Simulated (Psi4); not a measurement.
# SiNHF3 (SMILES [NH][Si](F)(F)F) at UCAM-B3LYP/6-31G(d) (spherical functions)

What is the vertical ionisation energy of SiNHF3 at UCAM-B3LYP/6-31G* (spherical functions)? 

Program for the calculation: Psi4 1.11.

4 further runs of the same task are left out: 3 that didn't finish, 1 set aside as unsound or not needed.

**1. Starting point**

The species is SiNHF3 (6 atoms), meant as a doublet with charge 0. As SMILES, `[NH][Si](F)(F)F`. The shape is that of a PBE0-D4/def2-TZVP optimisation.

Bond lengths: N1–Si2 1.723 Å, Si2–F3 1.568 Å, Si2–F4 1.573 Å, Si2–F5 1.573 Å, N1–H6 1.021 Å. Angles: N1–Si2–F3 109.4°, N1–Si2–F4 111.5°, N1–Si2–F5 111.4°, F3–Si2–F4 107.8°, F3–Si2–F5 107.8°, F4–Si2–F5 108.9°, Si2–N1–H6 114.3°.

**2. Energy and gradient at UCAM-B3LYP/6-31G(d) (spherical functions)**

Input file input.in:

```
memory 2200 MB

molecule system {
  0 2
  N
  Si 1 1.72336
  F 2 1.567525 1 109.35567
  F 2 1.573461 3 107.79054 1 121.3266
  F 2 1.573303 3 107.8234 4 117.44712
  H 1 1.02148 2 114.2715 3 179.52235
  symmetry c1
  no_reorient
  no_com
}

set {
  basis 6-31G*
  reference uks
  puream true
  e_convergence 1e-09
  d_convergence 1e-08
  scf_type pk
  dft_radial_points 99
  dft_spherical_points 590
  maxiter 100
}

E, wfn = gradient("cam-b3lyp", return_wfn=True)
oeprop(wfn, "MULLIKEN_CHARGES", "QUADRUPOLE", "LOWDIN_CHARGES")
```

Command:

```
$ psi4 input.in input.out -n 1
```

input.out:

```text
Psi4 1.11 release

gradient() will perform analytic gradient computation.

   => Loading Basis Set <=

    Name: 6-31G*
    Role: ORBITAL
    Keyword: BASIS

         ---------------------------------------------------------
                                   SCF
                              UKS Reference
                        1 Threads,   2098 MiB Core
         ---------------------------------------------------------

  ==> Geometry <==

    Molecular point group: c1
    Full point group: C1

    Geometry (in Angstrom), charge = 0, multiplicity = 2:

       Center              X                  Y                   Z               Mass
    ------------   -----------------  -----------------  -----------------  -----------------
         N           -0.000111253578     0.001156902251    -1.777358406170    14.003074004430
         SI          -0.000111253578     0.001156902251    -0.053998406170    27.976926534650
         F           -0.000111253578    -1.477770597451     0.465528374900    18.998403162730
         F           -1.279915241916     0.712904161418     0.521585739741    18.998403162730
         F            1.280690031435     0.712852807635     0.518993161287    18.998403162730
         H           -0.007874083078     0.932313740074    -2.197248954116     1.007825032230

  Running in c1 symmetry.

  Rotational constants: A =      0.13652  B =      0.13458  C =      0.13342 [cm^-1]
  Rotational constants: A =   4092.89343  B =   4034.59443  C =   3999.83387 [MHz]
  Nuclear repulsion =  256.064937016476563

  Charge       = 0
  Multiplicity = 2
  Electrons    = 49
  Nalpha       = 25
  Nbeta        = 24

  ==> Algorithm <==

  SCF Algorithm Type is PK.
  DIIS enabled.
  MOM disabled.
  Fractional occupation disabled.
  Guess Type is SAD.
  Energy threshold   = 1.00e-09
  Density threshold  = 1.00e-08
  Integral threshold = 1.00e-12

  ==> Primary Basis <==

  Basis Set: 6-31G*
    Blend: 6-31G*
    Number of shells: 34
    Number of basis functions: 76
    Number of Cartesian functions: 81
    Spherical Harmonics?: true
    Max angular momentum: 2

  ==> DFT Potential <==

   => LibXC <=

    Version 7.1.2

   => Composite Functional: CAM-B3LYP <=

    CAM-B3LYP Hyb-GGA Exchange-Correlation Functional

    Deriv               =              1
    GGA                 =           TRUE
    Meta                =          FALSE

    Exchange Hybrid     =           TRUE
    MP2 Hybrid          =          FALSE

   => Exchange Functionals <=

    0.3500         Becke 88 [omega = 0.3300]
    0.4600   Short-range recipe for B88 functional - erf [omega = 0.3300]

   => Exact (HF) Exchange <=

    0.4600            HF,LR [omega = 0.3300]
    0.1900               HF

   => Correlation Functionals <=

    0.1900   Vosko, Wilk & Nusair (VWN5)
    0.8100   Lee, Yang & Parr

   => LibXC Density Thresholds  <==

    XC_HYB_GGA_XC_CAM_B3LYP:  1.00E-14

   => Molecular Quadrature <=

    Radial Scheme          =       TREUTLER
    Pruning Scheme         =           NONE
    Nuclear Scheme         =       TREUTLER

    Blocking Scheme        =         OCTREE
    BS radius alpha        =              1
    Pruning alpha          =              1
    Radial Points          =             99
    Spherical Points       =            590
    Total Points           =         336244
    Total Blocks           =           2486
    Max Points             =            256
    Max Functions          =             74
    Weights Tolerance      =       1.00E-15

  ==> Integral Setup <==

  Using in-core PK algorithm.
   Calculation information:
      Number of atoms:                   6
      Number of AO shells:              34
      Number of primitives:             91
      Number of atomic orbitals:        81
      Number of basis functions:        76

      Integral cutoff                 1.00e-12
      Number of threads:                 1

  Performing in-core PK
  Using 12846603 doubles for integral storage.
  We computed 158801 shell quartets total.
  Whereas there are 177310 unique shell quartets.

  Computing range-separated integrals for PK
  We computed 158801 wK shell quartets total.
  Whereas there are 177310 wK unique shell quartets.

  ==> DiskJK: Disk-Based J/K Matrices <==

    J tasked:                  Yes
    K tasked:                  Yes
    wK tasked:                 Yes
    Omega:               3.300E-01
    Memory [MiB]:              975
    Schwarz Cutoff:          1E-12

  Cached 100.0% of DFT collocation blocks in 0.584 [GiB].

  Minimum eigenvalue in the overlap matrix is 2.9825836206E-02.
  Reciprocal condition number of the overlap matrix is 7.8601915836E-03.
    Using symmetric orthogonalization.

  ==> Pre-Iterations <==

  SCF Guess: Superposition of Atomic Densities via on-the-fly atomic UHF (no occupation information).

   -------------------------
    Irrep   Nso     Nmo
   -------------------------
     A         76      76
   -------------------------
    Total      76      76
   -------------------------

  ==> Iterations <==

                        Total Energy        Delta E     RMS |[F,P]|

   @UKS iter SAD:  -643.55318816346130   -6.43553e+02   0.00000e+00
   @UKS iter   1:  -644.25018233567266   -6.96994e-01   8.53177e-03 ADIIS/DIIS
   @UKS iter   2:  -644.24631019274636    3.87214e-03   9.09067e-03 ADIIS/DIIS
   @UKS iter   3:  -644.40198160740806   -1.55671e-01   5.59401e-04 ADIIS/DIIS
   @UKS iter   4:  -644.40265605511263   -6.74448e-04   2.54331e-04 ADIIS/DIIS
   @UKS iter   5:  -644.40283931506167   -1.83260e-04   4.86066e-05 DIIS
   @UKS iter   6:  -644.40285066215961   -1.13471e-05   1.26348e-05 DIIS
   @UKS iter   7:  -644.40285198173547   -1.31958e-06   3.43856e-06 DIIS
   @UKS iter   8:  -644.40285208286093   -1.01125e-07   1.30726e-06 DIIS
   @UKS iter   9:  -644.40285209006379   -7.20286e-09   9.18460e-07 DIIS
   @UKS iter  10:  -644.40285209257979   -2.51600e-09   1.18965e-07 DIIS
   @UKS iter  11:  -644.40285209270155   -1.21759e-10   2.53565e-08 DIIS
   @UKS iter  12:  -644.40285209270758   -6.02540e-12   7.01945e-09 DIIS
  Energy and wave function converged.

  ==> Post-Iterations <==

   Electrons on quadrature grid:
      Nalpha   =   24.9999990478 ; deviation = -9.522e-07
      Nbeta    =   23.9999990935 ; deviation = -9.065e-07
      Ntotal   =   48.9999981413 ; deviation = -1.859e-06

   @Spin Contamination Metric:   2.531423327E-03
   @S^2 Expected:                7.500000000E-01
   @S^2 Observed:                7.525314233E-01
   @S   Expected:                5.000000000E-01
   @S   Observed:                5.000000000E-01

    Orbital Energies [Eh]
    ---------------------

    Alpha Occupied:

       1A    -66.323008     2A    -24.790046     3A    -24.789995
       4A    -24.783922     5A    -14.458940     6A     -5.469369
       7A     -3.830005     8A     -3.829740     9A     -3.827227
      10A     -1.314994    11A     -1.286968    12A     -1.282874
      13A     -0.961527    14A     -0.667418    15A     -0.597125
      16A     -0.595816    17A     -0.583184    18A     -0.538916
      19A     -0.537792    20A     -0.527490    21A     -0.518779
      22A     -0.504921    23A     -0.494727    24A     -0.424554
      25A     -0.403150

    Alpha Virtual:

      26A      0.072659    27A      0.136084    28A      0.142148
      29A      0.151609    30A      0.203759    31A      0.312816
      32A      0.344620    33A      0.355377    34A      0.362467
      35A      0.614887    36A      0.639488    37A      0.707450
      38A      0.772856    39A      0.925915    40A      0.932530
      41A      0.991391    42A      1.006781    43A      1.008226
      44A      1.178086    45A      1.263648    46A      1.270685
      47A      1.296555    48A      1.304134    49A      1.315565
      50A      1.336335    51A      1.437905    52A      1.446341
      53A      1.494296    54A      1.696556    55A      1.740967
      56A      1.745525    57A      1.807288    58A      1.808936
      59A      1.831659    60A      1.866025    61A      1.866182
      62A      1.873358    63A      1.876063    64A      1.884866
      65A      1.891897    66A      1.940576    67A      2.065108
      68A      2.104706    69A      2.188532    70A      2.243491
      71A      2.348528    72A      2.382890    73A      2.446866
      74A      2.926175    75A      3.106049    76A      3.113541

    Beta Occupied:

       1A    -66.323107     2A    -24.789589     3A    -24.789548
       4A    -24.783843     5A    -14.440636     6A     -5.469492
       7A     -3.829936     8A     -3.829850     9A     -3.827497
      10A     -1.314199    11A     -1.285929    12A     -1.282470
      13A     -0.906846    14A     -0.664623    15A     -0.594577
      16A     -0.592862    17A     -0.578622    18A     -0.537193
      19A     -0.536502    20A     -0.520540    21A     -0.514036
      22A     -0.500734    23A     -0.493813    24A     -0.380498

    Beta Virtual:

      25A     -0.108656    26A      0.078825    27A      0.139432
      28A      0.143378    29A      0.171273    30A      0.208525
      31A      0.318269    32A      0.350119    33A      0.356118
      34A      0.364697    35A      0.616534    36A      0.656055
      37A      0.717161    38A      0.834959    39A      0.937064
      40A      0.939839    41A      0.994332    42A      1.011647
      43A      1.021289    44A      1.205998    45A      1.264518
      46A      1.271283    47A      1.299364    48A      1.304778
      49A      1.315883    50A      1.339369    51A      1.438840
      52A      1.446819    53A      1.497649    54A      1.751999
      55A      1.766138    56A      1.778515    57A      1.811324
      58A      1.817574    59A      1.831938    60A      1.866618
      61A      1.867147    62A      1.874262    63A      1.876830
      64A      1.885204    65A      1.892157    66A      1.941991
      67A      2.079641    68A      2.124294    69A      2.209154
      70A      2.245437    71A      2.353553    72A      2.409012
      73A      2.455391    74A      2.927727    75A      3.107063
      76A      3.114079

    Final Occupation by Irrep:
              A
    DOCC [    24 ]
    SOCC [     1 ]
    NA   [    25 ]
    NB   [    24 ]

  @UKS Final Energy:  -644.40285209270758

   => Energetics <=

    Nuclear Repulsion Energy =            256.0649370164765628
    One-Electron Energy =               -1403.9405316012512230
    Two-Electron Energy =                 548.2620834217709671
    DFT Exchange-Correlation Energy =     -44.7893409297038758
    Empirical Dispersion Energy =           0.0000000000000000
    VV10 Nonlocal Energy =                  0.0000000000000000
    Total Energy =                       -644.4028520927075760

  UHF NO Occupations:
  HONO-2 :   23  A 1.9997737
  HONO-1 :   24  A 1.9991934
  HONO-0 :   25  A 1.0000000
  LUNO+0 :   26  A 0.0008066
  LUNO+1 :   27  A 0.0002263
  LUNO+2 :   28  A 0.0001822
  LUNO+3 :   29  A 0.0000468

Computation Completed

Properties will be evaluated at   0.000000,   0.000000,   0.000000 [a0]

Properties computed using the SCF density matrix

 Multipole Moments:

 ------------------------------------------------------------------------------------
     Multipole            Electronic (a.u.)      Nuclear  (a.u.)        Total (a.u.)
 ------------------------------------------------------------------------------------

 L = 1.  Multiply by 2.5417464519 to convert [e a0] to [Debye]
 Dipole X            :          0.0025519           -0.0080098           -0.0054579
 Dipole Y            :         -0.2894426            0.9231048            0.6336623
 Dipole Z            :          3.0735157           -3.4766614           -0.4031457
 Magnitude           :                                                    0.7510553

 ------------------------------------------------------------------------------------

	total time  =         24 seconds =       0.40 minutes

         ------------------------------------------------------------
                                   SCF GRAD
         ------------------------------------------------------------

  ==> Geometry <==

    Molecular point group: c1
    Full point group: C1

    Geometry (in Angstrom), charge = 0, multiplicity = 2:

       Center              X                  Y                   Z               Mass
    ------------   -----------------  -----------------  -----------------  -----------------
         N           -0.000111253578     0.001156902251    -1.777358406170    14.003074004430
         SI          -0.000111253578     0.001156902251    -0.053998406170    27.976926534650
         F           -0.000111253578    -1.477770597451     0.465528374900    18.998403162730
         F           -1.279915241916     0.712904161418     0.521585739741    18.998403162730
         F            1.280690031435     0.712852807635     0.518993161287    18.998403162730
         H           -0.007874083078     0.932313740074    -2.197248954116     1.007825032230

  Nuclear repulsion =  256.064937016476563

  ==> Basis Set <==

  Basis Set: 6-31G*
    Blend: 6-31G*
    Number of shells: 34
    Number of basis functions: 76
    Number of Cartesian functions: 81
    Spherical Harmonics?: true
    Max angular momentum: 2

  ==> DirectJKGrad: Integral-Direct SCF Gradients <==

    Gradient:                    1
    J tasked:                  Yes
    K tasked:                  Yes
    wK tasked:                 Yes
    Omega:               3.300E-01
    Integrals threads:           1
    Schwarz Cutoff:          1E-12

  ==> DFT Potential <==

   => LibXC <=

    Version 7.1.2

   => Composite Functional: CAM-B3LYP <=

    CAM-B3LYP Hyb-GGA Exchange-Correlation Functional

    Deriv               =              1
    GGA                 =           TRUE
    Meta                =          FALSE

    Exchange Hybrid     =           TRUE
    MP2 Hybrid          =          FALSE

   => Exchange Functionals <=

    0.3500         Becke 88 [omega = 0.3300]
    0.4600   Short-range recipe for B88 functional - erf [omega = 0.3300]

   => Exact (HF) Exchange <=

    0.4600            HF,LR [omega = 0.3300]
    0.1900               HF

   => Correlation Functionals <=

    0.1900   Vosko, Wilk & Nusair (VWN5)
    0.8100   Lee, Yang & Parr

   => LibXC Density Thresholds  <==

    XC_HYB_GGA_XC_CAM_B3LYP:  1.00E-14

   => Molecular Quadrature <=

    Radial Scheme          =       TREUTLER
    Pruning Scheme         =           NONE
    Nuclear Scheme         =       TREUTLER

    Blocking Scheme        =         OCTREE
    BS radius alpha        =              1
    Pruning alpha          =              1
    Radial Points          =             99
    Spherical Points       =            590
    Total Points           =         336244
    Total Blocks           =           2486
    Max Points             =            256
    Max Functions          =             74
    Weights Tolerance      =       1.00E-15

  -Total Gradient:
     Atom            X                  Y                   Z
    ------   -----------------  -----------------  -----------------
       1       -0.000006515189     0.000903635429     0.002945698987
       2        0.000066688111     0.001397599125     0.004036584986
       3        0.000010472198     0.008999456968    -0.002929937361
       4        0.007332288638    -0.004714291003    -0.002937635608
       5       -0.007378465719    -0.004751193982    -0.002950614353
       6        0.000017681589    -0.001946405501     0.001861152668

	total time  =         11 seconds =       0.18 minutes

Properties will be evaluated at   0.000000,   0.000000,   0.000000 [a0]
OEProp: No title given, name of density matrix used for the following properties is 'SCF alpha density'

 Multipole Moments:

 ------------------------------------------------------------------------------------
     Multipole            Electronic (a.u.)      Nuclear  (a.u.)        Total (a.u.)
 ------------------------------------------------------------------------------------

 L = 1.  Multiply by 2.5417464519 to convert [e a0] to [Debye]
 Dipole X            :          0.0025519           -0.0080098           -0.0054579
 Dipole Y            :         -0.2894426            0.9231048            0.6336623
 Dipole Z            :          3.0735157           -3.4766614           -0.4031457
 Magnitude           :                                                    0.7510553

 L = 2.  Multiply by 1.3450342976 to convert [e a0^2] to [Debye ang]
 Quadrupole XX       :       -130.3041467          105.3650256          -24.9391211
 Quadrupole XY       :          0.0019755           -0.0053027           -0.0033272
 Quadrupole XZ       :          0.0573792           -0.0283616            0.0290176
 Quadrupole YY       :       -130.3990209          105.9571134          -24.4419075
 Quadrupole YZ       :          2.6677787           -5.6388310           -2.9710523
 Quadrupole ZZ       :       -144.5281790          120.7192936          -23.8088853
 Traceless XX        :          4.7729688           -5.3154519           -0.5424831
 Traceless YY        :          4.6780947           -4.7233641           -0.0452695
 Traceless ZZ        :         -9.4510634           10.0388161            0.5877526

 ------------------------------------------------------------------------------------
  Mulliken Charges: (a.u.)
   Center  Symbol    Alpha    Beta     Spin     Total
       1     N     4.26716  3.26177  1.00540 -0.52893
       2    SI     6.36210  6.35517  0.00693  1.28273
       3     F     4.68293  4.68025  0.00268 -0.36318
       4     F     4.68837  4.67853  0.00983 -0.36690
       5     F     4.68840  4.67836  0.01004 -0.36676
       6     H     0.31104  0.34592 -0.03488  0.34304

   Total alpha = 25.00000, Total beta = 24.00000, Total charge =  0.00000

  Lowdin Charges: (a.u.)
   Center  Symbol    Alpha    Beta     Spin     Total
       1     N     4.16862  3.20241  0.96621 -0.37103
       2    SI     6.62406  6.59436  0.02970  0.78158
       3     F     4.61092  4.60808  0.00284 -0.21900
       4     F     4.61820  4.60721  0.01099 -0.22541
       5     F     4.61821  4.60698  0.01123 -0.22519
       6     H     0.35999  0.38097 -0.02098  0.25905

  Total alpha = 25.00000, Total beta = 24.00000, Total charge =  0.00000

    Psi4 run time: 0:00:35.24
```

It took 37 s on 1 thread of Intel Xeon Platinum 8259CL at 2.50GHz (Skylake/Cascade Lake), shared host; peak memory 0.92 GiB.

(Continued in part 2 of 2.)
